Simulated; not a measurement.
# K2PdBr6: a trial structure relaxed

Where does K2PdBr6 go from the start given, Sc6FeSb2 type (P-62m, No. 189)?

Method: DFT PBE, scalar-relativistic, plane waves, PAW.

1 further run of the same task is left out (set aside as unsound or not needed).

### 1 Starting point

Symmetry: P-62m, No. 189, hexagonal system. Conventional cell: a = 8.583 Å, b = 8.583 Å, c = 4.454 Å, α = 90.00°, β = 90.00°, γ = 120.00°. Around K (site symmetry -6) lie 9 Br at 3.37 to 3.45 Å. Around Pd (site symmetry -62m) lie 9 Br at 3.00 to 3.39 Å. Around Br (site symmetry m2m) lie 2 Pd at 3.00 Å and 2 K at 3.37 Å. Br (site symmetry m2m) has 1 Pd at 3.39 Å and 4 K at 3.45 Å as nearest neighbours.

Coordinates:

```cif
data_structure
_symmetry_space_group_name_H-M 'P-62m'
_symmetry_Int_Tables_number 189
_cell_length_a 8.5829
_cell_length_b 8.5829
_cell_length_c 4.4538
_cell_angle_alpha 90.000
_cell_angle_beta 90.000
_cell_angle_gamma 120.000
_cell_volume 284.13
loop_
_atom_site_label
_atom_site_type_symbol
_atom_site_symmetry_multiplicity
_atom_site_Wyckoff_symbol
_atom_site_fract_x
_atom_site_fract_y
_atom_site_fract_z
_atom_site_occupancy
K1 K 2 c 0.33333 0.66667 0.00000 1
Pd1 Pd 1 b 0.00000 0.00000 0.50000 1
Br1 Br 3 f 0.23400 0.00000 0.00000 1
Br2 Br 3 g 0.60500 0.00000 0.50000 1
```

### 2 Probe: one point at the start

Input file input.yaml:

```yaml
crystal:
  lattice:
    - [8.5828606942, 0.0, 0.0]
    - [-4.2914303471, 7.4329753983, 0.0]
    - [0.0, 0.0, 4.4537671927]
  atoms:
    - { symbol: K, position: [0.3333333333, 0.6666666667, 0.0] }
    - { symbol: K, position: [0.6666666667, 0.3333333333, 0.0] }
    - { symbol: Pd, position: [0.0, 0.0, 0.5] }
    - { symbol: Br, position: [0.234, 0.0, 0.0] }
    - { symbol: Br, position: [0.766, 0.766, 0.0] }
    - { symbol: Br, position: [0.0, 0.234, 0.0] }
    - { symbol: Br, position: [0.605, 0.0, 0.5] }
    - { symbol: Br, position: [0.395, 0.395, 0.5] }
    - { symbol: Br, position: [0.0, 0.605, 0.5] }
basis:
  ecutwfc: 420
kpoints:
  mp_grid: { grid: [3, 3, 4] }
hamiltonian:
  xc: pbe
scf:
  occupations: { method: gaussian, width: 0.1 }
  lower_state_search: "off"
output:
  forces: true
  stress: true
  eigenvalues: true
```

On the command line:

```sh
$ dft run input.yaml --threads 1 --pin off --max-ram 2560MiB --backend cpu --events-out ev --progress --plain --runs-dir out
```

What it wrote (excerpt; [...] marks lines left out):

```text
[...]
SCF converged after 11 iterations
Free energy (F): -26752.111883 eV
[...]
E sigma→0 (E₀):  -26752.055210 eV
Entropy (-TS):   -0.113347 eV (-12.594 meV/atom)
Fermi energy:    2.595247 eV
[...]
--- Forces (eV/Å), atoms counted from 1 ---
  atom   1  K     -0.00000000     0.00000000    -0.00000000
  atom   2  K     -0.00000000    -0.00000000    -0.00000000
  atom   3  Pd     0.00000000     0.00000000     0.00000000
  atom   4  Br    -0.48384439     0.00000000     0.00000000
  atom   5  Br     0.24192220     0.41902154     0.00000000
  atom   6  Br     0.24192220    -0.41902154    -0.00000000
  atom   7  Br    -0.23206786    -0.00000000    -0.00000000
  atom   8  Br     0.11603393     0.20097667    -0.00000000
[...]
--- Stress (GPa, compression-positive) ---
       -1.278600       0.000000       0.000000
        0.000000      -1.278600       0.000000
        0.000000       0.000000      -3.303902
  P = ⅓ Tr σ = -1.9537 GPa (-19.537 kbar)
--- Band table (eV; the first three rows and the last of 9) ---
[...]
```

Wall time 13 s (1 thread of Arm Neoverse V1, shared host); peak memory 0.45 GiB.

Read-out: pressure -2.0 GPa, largest force 0.48 eV/Å, gap on this mesh none (metal). Stress or forces are large, so a loose relaxation on a coarse mesh comes first.

### 3 Rough relaxation on the coarse mesh

Input file input.yaml:

```yaml
crystal:
  lattice:
    - [8.5828606942, 0.0, 0.0]
    - [-4.2914303471, 7.4329753983, 0.0]
    - [0.0, 0.0, 4.4537671927]
  atoms:
    - { symbol: K, position: [0.3333333333, 0.6666666667, 0.0] }
    - { symbol: K, position: [0.6666666667, 0.3333333333, 0.0] }
    - { symbol: Pd, position: [0.0, 0.0, 0.5], spin: 1.21 }
    - { symbol: Br, position: [0.234, 0.0, 0.0], spin: 0.52 }
    - { symbol: Br, position: [0.766, 0.766, 0.0], spin: 0.52 }
    - { symbol: Br, position: [0.0, 0.234, 0.0], spin: 0.52 }
    - { symbol: Br, position: [0.605, 0.0, 0.5], spin: 0.41 }
    - { symbol: Br, position: [0.395, 0.395, 0.5], spin: 0.41 }
    - { symbol: Br, position: [0.0, 0.605, 0.5], spin: 0.41 }
basis:
  ecutwfc: 420
kpoints:
  mp_grid: { grid: [3, 3, 4] }
hamiltonian:
  xc: pbe
scf:
  occupations: { method: gaussian, width: 0.1 }
  lower_state_search: "off"
output:
  forces: true
  stress: true
  eigenvalues: true
  populations: true
magnetization:
  spin_polarized: true
relax:
  adjacent_minimum: "off"
  f_tol: 0.04
  max_steps: 70
  cell: { stress_tol: 0.4 }
```

On the command line:

```sh
$ dft run input.yaml --threads 1 --pin off --max-ram 2560MiB --backend cpu --events-out ev --progress --plain --runs-dir out
```

What it wrote:

```text
Warning: RAYON_NUM_THREADS=1 ignored (pool sized by the plan → 1); use --threads N
Engine: dft, aarch64-unknown-linux-gnu
Pseudopotentials: kind: paw
Pseudopotential: K, paw, valence charge 9, recommended cutoff 420 eV (normal), K.paw
Pseudopotential: Pd, paw, valence charge 18, recommended cutoff 420 eV (normal), Pd.paw
Pseudopotential: Br, paw, valence charge 7, recommended cutoff 420 eV (normal), Br.paw
Functional definition: PBE
  parameter kappa = 0.804
  parameter beta = 0.06672455060314922
  exchange = pbe_x(kappa = kappa, mu = beta*pi^2/3)
  correlation = pbe_c(beta = beta)
Crystal: 9 atoms, lattice volume = 284.133 Å³
Basis set: ecut = 420 eV, 5589 PW (Γ), exchange–correlation on 120×120×60 points (8 copies of the dense FFT grid, shifted against one another)
Bands: 50, of which v1, the nominal top of the filled ones, is band 39 counted from 1 (38 counted from 0)
Symmetry: 12 space group operations
Space group: P-62m (ITA 189), of the structure as read, at distance tolerance 6.6e-5 Å
Magnetic group: BNS 189.221 (UNI 1451), of the structure as read, at distance tolerance 6.6e-5 Å
k-points: 9 of 36 (time reversal used)
Non-local potential: K, projectors of the file, l = 0: 3, l = 1: 2, l = 2: 2
Non-local potential: Pd, projectors of the file, l = 0: 2, l = 1: 2, l = 2: 2, l = 3: 1
Non-local potential: Br, projectors of the file, l = 0: 2, l = 1: 2, l = 2: 2
PAW form: soft (Blöchl's): semilocal exchange-correlation on the pseudo side does not see the compensation charge
PAW one-centre angular grid: K, 110 points (default); XC on 64 Gauss nodes
PAW one-centre angular grid: Pd, 590 points (default); XC on 64 Gauss nodes
PAW one-centre angular grid: Br, 110 points (default); XC on 64 Gauss nodes
Initial density: superposition of atomic densities (chi_scale 0.1, normalization cell, long waves kept (reshape's long-wave potential 0.13 eV rms))
Starting moments: Σ|m| = 4 μB on 7 of 9 sites
Initial wavefunctions: pseudopotential atomic-orbital guess
Functional: x = pbe(κ = 0.804, μ = 0.2195149727645171), c = pbe(β = 0.06672455060314922)
SCF iter   1: F=—  HF=-26766.173194 eV  |F-HF|=—  |Δ(HF+E_count)|=         —  Δρ=8.15e-2 (↑2.31e-2 ↓8.15e-2)  dr2=9.02e1  dr2_m=2.82e0  M=4.054 μB ∫|m|=4.128 μB  β_m=0.30  ethr=3.10e-3  ⟨swp⟩=11.6  Hψ=4714  notcnv=0  defer=1
preconditioner: auto → Kerker (q_TF=auto, 2.199 Å⁻¹)  [metal: Δε(μ)=0.012 eV  Ē_g=5.594 eV  σ=0.100 eV  W_gap=0.07  n_scr=44 (ndim 8)  ℏωp=14.3 eV  f_vac=0.000  D(μ)=12.51/eV (n_scr^D=100)]
spin=Collinear: Kerker preconditioning applied to the charge; magnetization (m = ρ↑ − ρ↓) channel mixes plain (no charge-response kernel on spin).
SCF iter   2: F=—  HF=-26756.854640 eV  |F-HF|=—  |Δ(HF+E_count)|=    9.32e0  Δρ=2.44e-2 (↑1.81e-2 ↓2.44e-2)  dr2=1.42e1  dr2_m=2.52e-1  M=2.888 μB ∫|m|=2.923 μB  β_m=0.30  ethr=3.10e-3  ⟨swp⟩=3.3  Hψ=2135  notcnv=0  defer=49
SCF iter   3: F=—  HF=-26755.293772 eV  |F-HF|=—  |Δ(HF+E_count)|=    1.56e0  Δρ=1.44e-2 (↑1.25e-2 ↓1.44e-2)  dr2=1.11e1  dr2_m=4.74e-2  M=3.217 μB ∫|m|=3.244 μB  β_m=0.30  ethr=3.10e-3  ⟨swp⟩=3.9  Hψ=1750  notcnv=0  defer=64
SCF iter   4: F=—  HF=-26753.246632 eV  |F-HF|=—  |Δ(HF+E_count)|=    2.05e0  Δρ=3.94e-2 (↑1.00e-2 ↓3.94e-2)  dr2=8.63e0  dr2_m=9.96e-1  M=3.014 μB ∫|m|=3.044 μB  β_m=0.30  ethr=3.10e-3  ⟨swp⟩=6.9  Hψ=2267  notcnv=0  defer=69
SCF iter   5: F=—  HF=-26752.964109 eV  |F-HF|=—  |Δ(HF+E_count)|=   2.83e-1  Δρ=2.05e-2 (↑7.94e-3 ↓2.05e-2)  dr2=7.06e0  dr2_m=1.41e-1  M=3.354 μB ∫|m|=3.381 μB  β_m=0.30  ethr=3.10e-3  ⟨swp⟩=4.3  Hψ=1597  notcnv=0  defer=63
SCF iter   6: F=—  HF=-26752.470650 eV  |F-HF|=—  |Δ(HF+E_count)|=   4.93e-1  Δρ=1.93e-2 (↑1.06e-2 ↓1.93e-2)  dr2=5.07e0  dr2_m=6.81e-2  M=3.484 μB ∫|m|=3.508 μB  β_m=0.30  ethr=3.10e-3  ⟨swp⟩=4.9  Hψ=1412  notcnv=0  defer=67
Mixer restart at iter 6: flushing history
spin-set hold released at iteration 6 (site moments contracting): the magnetisation degrees of freedom join the quasi-Newton model from the next iteration; the mixer history was flushed
SCF iter   7: F=—  HF=-26752.405114 eV  |F-HF|=—  |Δ(HF+E_count)|=   6.55e-2  Δρ=2.26e-2 (↑4.09e-3 ↓2.26e-2)  dr2=2.46e0  dr2_m=4.08e-1  M=3.442 μB ∫|m|=3.473 μB  β_m=0.24  ethr=3.10e-3  ⟨swp⟩=3.6  Hψ=1451  notcnv=0  defer=70
SCF iter   8: F=—  HF=-26752.242789 eV  |F-HF|=—  |Δ(HF+E_count)|=   1.62e-1  Δρ=8.50e-3 (↑5.01e-3 ↓8.50e-3)  dr2=2.85e-1  dr2_m=9.88e-2  M=3.520 μB ∫|m|=3.548 μB  β_m=0.18  ethr=3.10e-3  ⟨swp⟩=3.2  Hψ=1141  notcnv=0  defer=50
SCF iter   9: F=—  HF=-26752.248180 eV  |F-HF|=—  |Δ(HF+E_count)|=   5.39e-3  Δρ=4.01e-3 (↑4.01e-3 ↓2.37e-3)  dr2=1.76e-1  dr2_m=1.30e-2  M=3.630 μB ∫|m|=3.661 μB  β_m=0.45  ethr=3.66e-4  ⟨swp⟩=2.1  Hψ=1018  notcnv=0  defer=51
SCF iter  10: F=—  HF=-26752.265818 eV  |F-HF|=—  |Δ(HF+E_count)|=   1.76e-2  Δρ=2.59e-3 (↑1.17e-3 ↓2.59e-3)  dr2=7.70e-2  dr2_m=4.61e-3  M=3.845 μB ∫|m|=3.888 μB  β_m=0.73  ethr=2.26e-4  ⟨swp⟩=2.1  Hψ=905  notcnv=0  defer=48
SCF iter  11: F=—  HF=-26752.266839 eV  |F-HF|=—  |Δ(HF+E_count)|=   1.02e-3  Δρ=2.44e-3 (↑4.02e-4 ↓2.44e-3)  dr2=3.27e-2  dr2_m=3.66e-3  M=3.922 μB ∫|m|=3.972 μB  β_m=0.73  ethr=9.87e-5  ⟨swp⟩=2.6  Hψ=1327  notcnv=0  defer=48
SCF iter  12: F=—  HF=-26752.264237 eV  |F-HF|=—  |Δ(HF+E_count)|=   2.60e-3  Δρ=5.09e-4 (↑2.42e-4 ↓5.09e-4)  dr2=3.14e-3  dr2_m=1.99e-4  M=3.932 μB ∫|m|=3.983 μB  β_m=0.86  ethr=4.20e-5  ⟨swp⟩=1.0  Hψ=877  notcnv=0  defer=48
SCF iter  13: F=—  HF=-26752.263900 eV  |F-HF|=—  |Δ(HF+E_count)|=   3.36e-4  Δρ=4.06e-4 (↑1.16e-4 ↓4.06e-4)  dr2=2.16e-3  dr2_m=7.28e-5  M=3.935 μB ∫|m|=3.986 μB  β_m=0.87  ethr=4.02e-6  ⟨swp⟩=2.7  Hψ=1316  notcnv=0  defer=48
SCF iter  14: F=—  HF=-26752.263774 eV  |F-HF|=—  |Δ(HF+E_count)|=   1.27e-4  Δρ=1.67e-4 (↑4.24e-5 ↓1.67e-4)  dr2=2.25e-4  dr2_m=1.55e-5  M=3.938 μB ∫|m|=3.988 μB  β_m=0.88  ethr=2.78e-6  ⟨swp⟩=1.0  Hψ=855  notcnv=0  defer=48
SCF iter  15: F=—  HF=-26752.263768 eV  |F-HF|=—  |Δ(HF+E_count)|=   5.55e-6  Δρ=3.19e-5 (↑1.53e-5 ↓3.19e-5)  dr2=3.86e-6  dr2_m=9.66e-7  M=3.937 μB ∫|m|=3.987 μB  β_m=0.93  ethr=2.89e-7  ⟨swp⟩=1.1  Hψ=849  notcnv=0  defer=48
SCF iter  16: F=—  HF=-26752.263492 eV  |F-HF|=—  |Δ(HF+E_count)|=   2.76e-4  Δρ=3.90e-5 (↑7.06e-6 ↓3.90e-5)  dr2=1.20e-5  dr2_m=7.27e-7  M=3.936 μB ∫|m|=3.986 μB  β_m=0.93  ethr=4.94e-9  ⟨swp⟩=2.0  Hψ=1579  notcnv=0  defer=48
SCF iter  17: F=—  HF=-26752.263491 eV  |F-HF|=—  |Δ(HF+E_count)|=   6.57e-7  Δρ=4.71e-6 (↑1.71e-6 ↓4.71e-6)  dr2=1.89e-7  dr2_m=1.09e-8  M=3.936 μB ∫|m|=3.987 μB  β_m=0.97  ethr=4.94e-9  ⟨swp⟩=2.1  Hψ=1008  notcnv=0  defer=48
iter 18 did not close the SCF: its close was put off until two iterations running show no level that it waits for move by more than its bar (scf_convergence_deferred on its scf_iter line)
SCF iter  18: F=-26752.263491 eV  HF=-26752.263491 eV  |F-HF|=1.42e-9  |Δ(HF+E_count)|=   1.61e-8  Δρ=1.12e-6 (↑5.65e-7 ↓1.12e-6)  dr2=1.54e-8  dr2_m=6.37e-10  M=3.936 μB ∫|m|=3.987 μB  β_m=0.98  ethr=1.28e-10  ⟨swp⟩=21.6  Hψ=5206  notcnv=0
iter 19 did not close the SCF: its close was put off until two iterations running show no level that it waits for move by more than its bar (scf_convergence_deferred on its scf_iter line)
SCF iter  19: F=-26752.263491 eV  HF=-26752.263491 eV  |F-HF|=3.00e-9  |Δ(HF+E_count)|=   5.03e-9  Δρ=7.34e-7 (↑2.01e-7 ↓7.34e-7)  dr2=5.04e-9  dr2_m=2.73e-10  M=3.936 μB ∫|m|=3.987 μB  β_m=0.99  ethr=1.97e-11  ⟨swp⟩=1.4  Hψ=2289  notcnv=0
SCF iter  20: F=-26752.263491 eV  HF=-26752.263491 eV  |F-HF|=4.37e-11  |Δ(HF+E_count)|=  4.80e-10  Δρ=1.98e-7 (↑7.88e-8 ↓1.98e-7)  dr2=3.12e-10  dr2_m=2.19e-11  M=3.936 μB ∫|m|=3.987 μB  ethr=6.47e-12  ⟨swp⟩=1.0  Hψ=1823  notcnv=0
SCF 1 converged in 20 iterations: F = -26752.263491 eV  dr2 = 3.12e-10
relax step   1: F+E_penalty+E_count = -26752.26349126 eV  Δ(F+E_penalty+E_count) = +0.000e0 eV  max|allowed force component| = 4.435e-1 eV/Å  Δτ_max = 0.0000 Å  P = -1.567 GPa  Ω = 284.133 Å³  (20 SCF iters, dr2 threshold 1.00e-7 eV, accepted)
[... from here on, the SCF cycles and remarks between the steps are left out ...]
relax step   2: F+E_penalty+E_count = -26752.54312526 eV  Δ(F+E_penalty+E_count) = -2.796e-1 eV  max|allowed force component| = 2.760e-1 eV/Å  Δτ_max = 0.0678 Å  P = -0.876 GPa  Ω = 272.466 Å³  energy of the carried Pulay correction = +7.896e-4 eV  (12 SCF iters, dr2 threshold 9.00e-7 eV, accepted)
relax step   3: F+E_penalty+E_count = -26752.93516790 eV  Δ(F+E_penalty+E_count) = -3.920e-1 eV  max|allowed force component| = 4.990e-1 eV/Å  Δτ_max = 0.1301 Å  P = -0.068 GPa  Ω = 260.783 Å³  energy of the carried Pulay correction = +1.614e-3 eV  (15 SCF iters, dr2 threshold 9.00e-7 eV, accepted)
relax step   4: F+E_penalty+E_count = -26753.28325239 eV  Δ(F+E_penalty+E_count) = -3.481e-1 eV  max|allowed force component| = 5.313e-1 eV/Å  Δτ_max = 0.1743 Å  P = +1.491 GPa  Ω = 251.689 Å³  energy of the carried Pulay correction = +2.281e-3 eV  (14 SCF iters, dr2 threshold 9.00e-7 eV, accepted)
relax step   5: F+E_penalty+E_count = -26753.61210350 eV  Δ(F+E_penalty+E_count) = -3.289e-1 eV  max|allowed force component| = 3.046e-1 eV/Å  Δτ_max = 0.1951 Å  P = +0.672 GPa  Ω = 254.087 Å³  energy of the carried Pulay correction = +2.103e-3 eV  (11 SCF iters, dr2 threshold 9.00e-7 eV, accepted)
relax step   6: F+E_penalty+E_count = -26753.81705407 eV  Δ(F+E_penalty+E_count) = -2.050e-1 eV  max|allowed force component| = 1.904e-1 eV/Å  Δτ_max = 0.1912 Å  P = +0.644 GPa  Ω = 261.245 Å³  energy of the carried Pulay correction = +1.581e-3 eV  (10 SCF iters, dr2 threshold 9.00e-7 eV, accepted)
relax step   7: F+E_penalty+E_count = -26753.95143592 eV  Δ(F+E_penalty+E_count) = -1.344e-1 eV  max|allowed force component| = 7.788e-2 eV/Å  Δτ_max = 0.1950 Å  P = +0.329 GPa  Ω = 273.173 Å³  energy of the carried Pulay correction = +7.408e-4 eV  (10 SCF iters, dr2 threshold 9.00e-7 eV, accepted)
relax step   8: F+E_penalty+E_count = -26753.98771582 eV  Δ(F+E_penalty+E_count) = -3.628e-2 eV  max|allowed force component| = 7.318e-2 eV/Å  Δτ_max = 0.1796 Å  P = +0.448 GPa  Ω = 283.303 Å³  energy of the carried Pulay correction = +5.514e-5 eV  (10 SCF iters, dr2 threshold 6.08e-7 eV, accepted)
relax step   9: F+E_penalty+E_count = -26753.98914797 eV  Δ(F+E_penalty+E_count) = -1.432e-3 eV  max|allowed force component| = 5.605e-2 eV/Å  Δτ_max = 0.0215 Å  P = -0.241 GPa  Ω = 293.324 Å³  energy of the carried Pulay correction = -5.995e-4 eV  (10 SCF iters, dr2 threshold 6.01e-7 eV, accepted)
relax step  10: F+E_penalty+E_count = -26753.99601155 eV  Δ(F+E_penalty+E_count) = -6.864e-3 eV  max|allowed force component| = 3.270e-3 eV/Å  Δτ_max = 0.0221 Å  P = -0.008 GPa  Ω = 287.585 Å³  energy of the carried Pulay correction = -2.274e-4 eV  (10 SCF iters, dr2 threshold 1.96e-7 eV, accepted)
relax step  11: F+E_penalty+E_count = -26753.99907686 eV  Δ(F+E_penalty+E_count) = -3.065e-3 eV  max|allowed force component| = 3.240e-3 eV/Å  Δτ_max = 0.0000 Å  P = +0.035 GPa  Ω = 287.585 Å³  stress off target by 4.83e-2 GPa  SCF on the basis re-selected at this cell (its energy is not comparable with the rows above)  (6 SCF iters)
basis re-selected at this cell: Δ(F+E_penalty+E_count) = -3.065e-3 eV, ΔP = +0.043 GPa vs the last step (what re-selecting the basis moved, of the pressure what is left beyond the Pulay correction that the steps carried, after the strain that the cell walked since its last selection, with what the two solves' SCF thresholds leave and, on support functions, any second-order correction that the steps lacked; it is no measure of the basis error at this ecutwfc). The dense FFT grid was sized anew with the basis: this SCF ran on 64×64×27 points, the steps before it on 60×60×30, so part of this shift can come from that change (see relax.cell in the input reference). This SCF's stress stands 4.83e-2 GPa from its target on what of the cell is left free (relax.cell.stress_tol is 4.00e-1 GPa) and its largest allowed force component is 3.24e-3 eV/Å (relax.f_tol is 4.00e-2 eV/Å): within both
SCF converged after 6 iterations
Magnetization: 0.0000 μB (39.0000 up, 39.0000 down)
Absolute magnetization: 0.0000 μB (∫|ρ↑−ρ↓|, with the PAW one-centre terms)
Spin contamination: 0.0000 ħ² per cell (⟨S²⟩ above its minimum at these occupations)
Per-site moments (μB) at R_I (Å): [(8.553044039595764e-10, 1.3641669047009422), (8.55304563578065e-10, 1.3641669047009426), (1.540071358943835e-7, 1.0958307191383718), (1.2790358699116342e-8, 1.0958307191383718), (1.2790358596686448e-8, 1.0958307191383718), (1.2790358524145391e-8, 1.0958307191383718), (-5.227132405800203e-8, 1.3289819885911058), (-5.2271323981658305e-8, 1.3289819885911065), (-5.2271323794290183e-8, 1.3289819885911067)]
Free energy (F): -26753.999077 eV
Harris-Foulkes:  -26753.999077 eV  (|F-HF|=8.44e-10)
Internal energy: -26753.997638 eV  (E = F + TS)
E sigma→0 (E₀):  -26753.998358 eV
Entropy (-TS):   -0.001438 eV (-0.160 meV/atom)
Fermi energy:    3.219982 eV
--- Per-component energies (eV) ---
  E_band       = -749.797627
  E_kinetic    = 1813.822195
  E_local      = -6931.447380  (includes V_loc(G=0)·N_el)
  E_nonlocal   = 664.830759
  E_hartree    = 2657.677316
  E_xc         = -2019.638867
  E_vxc        = -1154.765031  (∫ρ·V_xc dr)
  E_paw        = -18794.898580  (= ΣΔE_a)
  E_vpaw       = -457.591849  (= ΣTr[D̂ρ^β])
  E_aug_tail   = 0.000203  (compensation charges beyond the density's cutoff)
  E_ewald      = -4144.343284
  E_smearing   = -0.001438  (= −TS)
  E_closure    = -0.000000  (closes the sum)
  Σ components = -26753.999077   (vs F -26753.999077, Δ=0.00e0)
--- Forces (eV/Å), atoms counted from 1 ---
  atom   1  K      0.00000000    -0.00000000    -0.00000000
  atom   2  K      0.00000000     0.00000000     0.00000000
  atom   3  Pd    -0.00000000     0.00000000     0.00000000
  atom   4  Br    -0.00297171    -0.00000000    -0.00000000
  atom   5  Br     0.00148586     0.00257358    -0.00000000
  atom   6  Br     0.00148586    -0.00257358     0.00000000
  atom   7  Br     0.00324005    -0.00000000     0.00000000
  atom   8  Br    -0.00162003    -0.00280597    -0.00000000
  atom   9  Br    -0.00162003     0.00280597    -0.00000000
  max |Σ_I F_I| component: 1.17e-17 eV/Å
--- Stress (GPa, compression-positive) ---
        0.048303       0.000000       0.000000
        0.000000       0.048303       0.000000
        0.000000       0.000000       0.009816
  P = ⅓ Tr σ = 0.0355 GPa (0.355 kbar)
--- Band table (eV; the first three rows and the last of 18) ---
  k-point 0 ↑: bands = ["-81.2045", "-47.3388", "-46.7167", "-46.7167", "-25.7831", "-25.7824", "-12.1272", "-11.4961", "-11.4961", "-10.3703", "-10.3703", "-10.2846", "-9.2823", "-9.2823", "-9.1970", "-9.1934", "-9.0709", "-9.0709", "-2.2717", "-0.6673", "-0.6673", "-0.1947", "-0.1947", "0.1940", "0.1940", "0.6011", "0.8146", "1.0220", "1.5107", "1.5107", "1.8635", "1.8635", "1.9644", "2.2441", "2.4169", "2.4169", "2.7695", "3.0734", "3.0734", "3.4012", "3.4012", "6.9942", "8.1369", "9.3169", "9.3169", "9.4488", "10.0273", "10.1380", "10.1380", "10.7121"]
[... 3 lines left out ...]
--- Relaxed structure (10 steps of the walk, 10 accepted, 1 SCFs on fresh bases) ---
  F+E_penalty+E_count = -26753.99907686 eV   max|allowed force component| = 3.240e-3 eV/Å   (the final SCF, on the basis selected at the relaxed cell)
  cell:  # Å, volume = 287.5849 Å³
    - [9.38623045239252, -1.48653267140965e-17, 9.544131494720202e-18]
    - [-4.69311522619626, 8.128714017547027, -4.772065747360097e-18]
    - [4.9525841381513085e-18, 2.1661662383201123e-33, 3.7692338471554496]
  atoms:
    - { symbol: K, position: [0.33333333333333326, 0.6666666666666666, 1.8697732559952183e-34] }
    - { symbol: K, position: [0.6666666666666667, 0.33333333333333326, 0.0] }
    - { symbol: Pd, position: [6.195907899186416e-19, 7.844232003157914e-19, 0.49999999999999994] }
    - { symbol: Br, position: [0.19947359388133631, 7.844232003157917e-19, 1.231161159262045e-18] }
    - { symbol: Br, position: [0.8005264061186637, 0.8005264061186638, -6.155805796310227e-19] }
    - { symbol: Br, position: [4.163336342344337e-17, 0.19947359388133631, -6.15580579631024e-19] }
    - { symbol: Br, position: [0.4778658409575568, 7.844232003157915e-19, 0.49999999999999994] }
    - { symbol: Br, position: [0.5221341590424431, 0.522134159042443, 0.49999999999999994] }
    - { symbol: Br, position: [1.107584806778668e-16, 0.477865840957557, 0.49999999999999994] }
--- Löwdin populations: 9 sites ---
  site symbol       q [e]    m [muB]
     0      K      8.2958     0.0000
     1      K      8.2958     0.0000
     2     Pd     16.9687     0.0000
     3     Br      7.2025     0.0000
     4     Br      7.2025     0.0000
     5     Br      7.2025     0.0000
     6     Br      7.4716    -0.0000
     7     Br      7.4716    -0.0000
     8     Br      7.4716    -0.0000
  spilling = 0.005349 (of n_electrons = 78.000000)
```

Wall time 6.9 min (1 thread of Arm Neoverse V1, shared host); peak memory 0.58 GiB.

Relaxation path:

```csv
step,E - E(step 1) (eV/cell),largest force component (eV/Å),pressure (GPa),volume (Å³)
1,0.0000,0.4435,-1.57,284.13
2,-0.2796,0.2760,-0.88,272.47
3,-0.6717,0.4990,-0.07,260.78
4,-1.0198,0.5313,1.49,251.69
5,-1.3486,0.3046,0.67,254.09
6,-1.5536,0.1904,0.64,261.24
7,-1.6879,0.0779,0.33,273.17
8,-1.7242,0.0732,0.45,283.30
9,-1.7257,0.0560,-0.24,293.32
10,-1.7325,0.0033,-0.01,287.58
11,-1.7356,0.0032,0.04,287.58
```

Step 1 is the start. Step 11 repeats the geometry before it on a plane-wave basis chosen anew for that cell, so its energy need not be comparable with the rows above.

|  | before | after | change |
| --- | --- | --- | --- |
| a (Å) | 8.583 | 9.386 | +9.4 % |
| b (Å) | 8.583 | 9.386 | +9.4 % |
| c (Å) | 4.454 | 3.769 | -15.4 % |
| volume (Å³/atom) | 31.57 | 31.95 | +1.2 % |
| shortest distance (Å) | 2.999 | 2.657 | -11.4 % |
| space group (0.01 Å) | P-62m | P-62m | same |

The run keeps the 12 symmetry operations of the start, so it could not have lowered the symmetry.

Per atom:

```csv
atom,Löwdin electrons
K1,8.30
K2,8.30
Pd3,16.97
Br4,7.20
Br5,7.20
Br6,7.20
Br7,7.47
Br8,7.47
Br9,7.47
```

The Löwdin counts miss 0.42 of the 78 electrons, which the atomic orbitals do not span, so they are no charges.

[end of part 1 of 2]
